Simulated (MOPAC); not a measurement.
# PM6 run of C2H6FIn (SMILES C[CH](F)[InH2])

What is the vertical ionisation energy of C2H6FIn at PM6? 

The results are computed with MOPAC 23.2.5.

6 further runs of the same task are left out: 2 that didn't finish, 4 set aside as unsound or not needed.

## 1. Starting point

C2H6FIn has 10 atoms, charge 0, and is taken as a singlet. As SMILES, `C[CH](F)[InH2]`. Geometry: optimised at PM6.

Bond lengths: C1–C2 1.512 Å, C2–F3 1.372 Å, C2–In4 2.172 Å, C1–H5 1.099 Å, C1–H6 1.098 Å, C1–H7 1.096 Å, C2–H8 1.102 Å, In4–H9 1.835 Å, In4–H10 1.835 Å. Some angles: C1–C2–F3 109.8°, C1–C2–In4 113.9°, F3–C2–In4 103.6°, C1–C2–H8 112.3°, F3–C2–H8 106.5°, In4–C2–H8 110.1°, C2–C1–H5 111.8°, C2–C1–H6 112.2°, C2–C1–H7 111.1°, C2–In4–H9 118.4°.

## 2. Vibrational wavenumbers at PM6

input.mop

```
FORCE THERMO(200,600,200) PM6 AUX(PRECISION=6) T=10M THREADS=1
C2H6FIn, PM6
C[CH](F)[InH2]
C     -0.136887 1     1.219921 1    -0.579396 1
C      0.654220 1     0.177788 1     0.178179 1
F      0.862687 1     0.598129 1     1.467484 1
In    -0.386556 1    -1.713443 1     0.419911 1
H      0.394278 1     2.181216 1    -0.627121 1
H     -1.109913 1     1.421709 1    -0.112558 1
H     -0.324137 1     0.900661 1    -1.610527 1
H      1.650795 1     0.008592 1    -0.261688 1
H     -2.189942 1    -1.679952 1     0.756801 1
H      0.608126 1    -3.246771 1     0.252903 1
```

On the command line:

```sh
$ mopac input.mop
```

input.out:

```text
MOPAC v23.2.5
PM6 CALCULATION RESULTS
[...]
           Empirical Formula: C2 H6 F In  =    10 atoms
      MOLECULAR POINT GROUP   :   C1
[...]
 DIPOLE           X         Y         Z       TOTAL
 POINT-CHG.     0.178    -2.740     1.834     3.302
 HYBRID        -0.487     0.764    -0.928     1.297
 SUM           -0.309    -1.976     0.906     2.196
          GRADIENT NORM =   0.06827
[...]
          ZERO POINT ENERGY      42.387 KCAL/MOL
[...]
 FREQUENCY            47.83         In 4 -- H 10         +22.5% (484.4%)      0.0%
[...]
 FREQUENCY           142.91         C  1 -- H  7         +32.3% (377.5%)      0.0%
[...]
 FREQUENCY          2682.46         C  2 -- H  8         +50.0% ( 72.4%)     99.9%
[...]
 FREQUENCY          2694.67         C  1 -- H  5         +49.2% ( 72.1%)     99.1%
[...]
 FREQUENCY          2703.49         C  1 -- H  7         +38.7% ( 63.8%)     97.7%
[...]
 FREQUENCY          2789.03         C  1 -- H  7         +35.6% ( 57.6%)     96.0%
[...]
   TEMP. (K)   PARTITION FUNCTION   H.O.F.    ENTHALPY  HEAT CAPACITY ENTROPY
                                   KCAL/MOL   CAL/MOLE    CAL/K/MOL  CAL/K/MOL
 298.00  VIB.     0.4263D+02                  2479.9375    15.9831    15.7789
         ROT.     0.1560D+06                   888.2803     2.9808    26.7428
         INT.     0.6649D+07                  3368.2178    18.9639    42.5216
         TRA.     0.2028D+28                  1480.4672     4.9680    41.1883
         TOT.                        9.580    4848.6850    23.9319    83.7099
 200.00  VIB.     0.1059D+02                  1139.0551    11.3244    10.3842
         ROT.     0.8576D+05                   596.1613     2.9808    25.5541
[...]
           FORCE CONSTANT IN CARTESIAN COORDINATES (Millidynes/A)
    ATOM   CHEMICAL       X               Y               Z
   NUMBER   SYMBOL  FORCE CONSTANT  FORCE CONSTANT  FORCE CONSTANT
      1       C        7.295883        6.421750        6.203638
      2       C        7.106432        7.075978        5.434605
      3       F        1.388164        5.974087        0.526418
      4      In        4.309943        2.451300        5.337812
      5       H        1.232235        1.258459        2.867939
      6       H        1.256830        1.346527        2.787401
      7       H        1.195502        3.651895        0.517194
      8       H        1.255044        1.429866        2.796328
      9       H        0.824255        0.222220        3.057210
     10       H        2.600676        1.307611        0.189362
[...]
 * JOB ENDED NORMALLY *
[...]
```

Run time: 0.1 s. Hardware: 1 thread of Intel Xeon 6975P-C (Granite Rapids), shared host.

## 3. The doublet cation: a single-point energy at PM6

job.mop

```
PM6 UHF CHARGE=1 DOUBLET DISP 1SCF AUX(PRECISION=9) THREADS=1
PM6 energy

C -0.136887 1 1.219921 1 -0.579396 1
C 0.654220 1 0.177788 1 0.178179 1
F 0.862687 1 0.598129 1 1.467484 1
In -0.386556 1 -1.713443 1 0.419911 1
H 0.394278 1 2.181216 1 -0.627121 1
H -1.109913 1 1.421709 1 -0.112558 1
H -0.324137 1 0.900661 1 -1.610527 1
H 1.650795 1 0.008592 1 -0.261688 1
H -2.189942 1 -1.679952 1 0.756801 1
H 0.608126 1 -3.246771 1 0.252903 1
```

On the command line:

```sh
$ mopac job.mop
```

job.out:

```text
MOPAC v23.2.5
PM6 CALCULATION RESULTS
[...]
           Empirical Formula: C2 H6 F In  =    10 atoms
      MOLECULAR POINT GROUP   :   C1
[...]
     SCF FIELD WAS ACHIEVED
[...]
                              SUM =        246.00954 KCAL/MOL = FINAL HEAT OF FORMATION
          TOTAL ENERGY            =       -839.69235 EV
          ELECTRONIC ENERGY       =      -2256.65540 EV
          CORE-CORE REPULSION     =       1416.96305 EV
          COSMO AREA              =        122.78 SQUARE ANGSTROMS
          COSMO VOLUME            =        109.52 CUBIC ANGSTROMS
          IONIZATION POTENTIAL    =         15.771036 EV
          ALPHA SOMO LUMO (EV)    =        -15.988 -5.226
          BETA  SOMO LUMO (EV)    =        -15.771 -9.191
          NO. OF ALPHA ELECTRONS  =         12
          NO. OF BETA  ELECTRONS  =         11
          MOLECULAR WEIGHT        =        163.8878         POINT GROUP:  C1
[...]
                             CARTESIAN COORDINATES
   1    C       -0.136887000     1.219921000    -0.579396000
   2    C        0.654220000     0.177788000     0.178179000
   3    F        0.862687000     0.598129000     1.467484000
   4   In       -0.386556000    -1.713443000     0.419911000
   5    H        0.394278000     2.181216000    -0.627121000
   6    H       -1.109913000     1.421709000    -0.112558000
   7    H       -0.324137000     0.900661000    -1.610527000
   8    H        1.650795000     0.008592000    -0.261688000
   9    H       -2.189942000    -1.679952000     0.756801000
  10    H        0.608126000    -3.246771000     0.252903000
           Empirical Formula: C2 H6 F In  =    10 atoms
[...]
              NET ATOMIC CHARGES AND DIPOLE CONTRIBUTIONS
  ATOM NO.   TYPE          CHARGE      No. of ELECS.   s-Pop       p-Pop
    1          C          -0.521946        4.5219     1.08853     3.43342
    2          C           0.019823        3.9802     1.16030     2.81988
    3          F          -0.147921        7.1479     1.97377     5.17415
    4         In           0.466938        2.5331     1.26977     1.26329
    5          H           0.217208        0.7828     0.78279
    6          H           0.181257        0.8187     0.81874
    7          H           0.180155        0.8198     0.81984
    8          H           0.160306        0.8397     0.83969
    9          H           0.223863        0.7761     0.77614
   10          H           0.220315        0.7797     0.77968
 DIPOLE           X         Y         Z       TOTAL
 POINT-CHG.    -1.683    -3.299    -1.939     4.180
 HYBRID         0.149     0.190     0.273     0.364
 SUM           -1.534    -3.109    -1.666     3.846
[...]
                    (S**2)  =    1.020690
[...]
 * JOB ENDED NORMALLY *
[...]
```

It took 0.04 s on 1 thread of Intel Xeon 6975P-C (Granite Rapids), shared host.

## 4. Outcome

Level: PM6.

```
                                          quantity           value
                     run 2, PM6: heat of formation    9.6 kcal/mol
            run 2, PM6: lowest harmonic wavenumber         48 cm⁻¹
           run 2, PM6: highest harmonic wavenumber       2789 cm⁻¹
                     run 2, PM6: zero-point energy    177.3 kJ/mol
                      doublet cation: total energy    -30.85812 Eh
        doublet cation: HOMO energy (over α and β)       -15.77 eV
        doublet cation: LUMO energy (over α and β)        -9.19 eV
                 doublet cation: heat of formation  246.0 kcal/mol
                              doublet cation: ⟨S²⟩           1.021
vertical ionisation energy (to the doublet cation)       10.253 eV
```

The vertical ionisation energy comes to 10.25 eV (236 kcal/mol). All 24 modes (run 2, PM6) are real, so the shape is a minimum at this level. ⟨S²⟩ (doublet cation) is 1.02 where a pure doublet has 0.75: the reference is spin-contaminated.
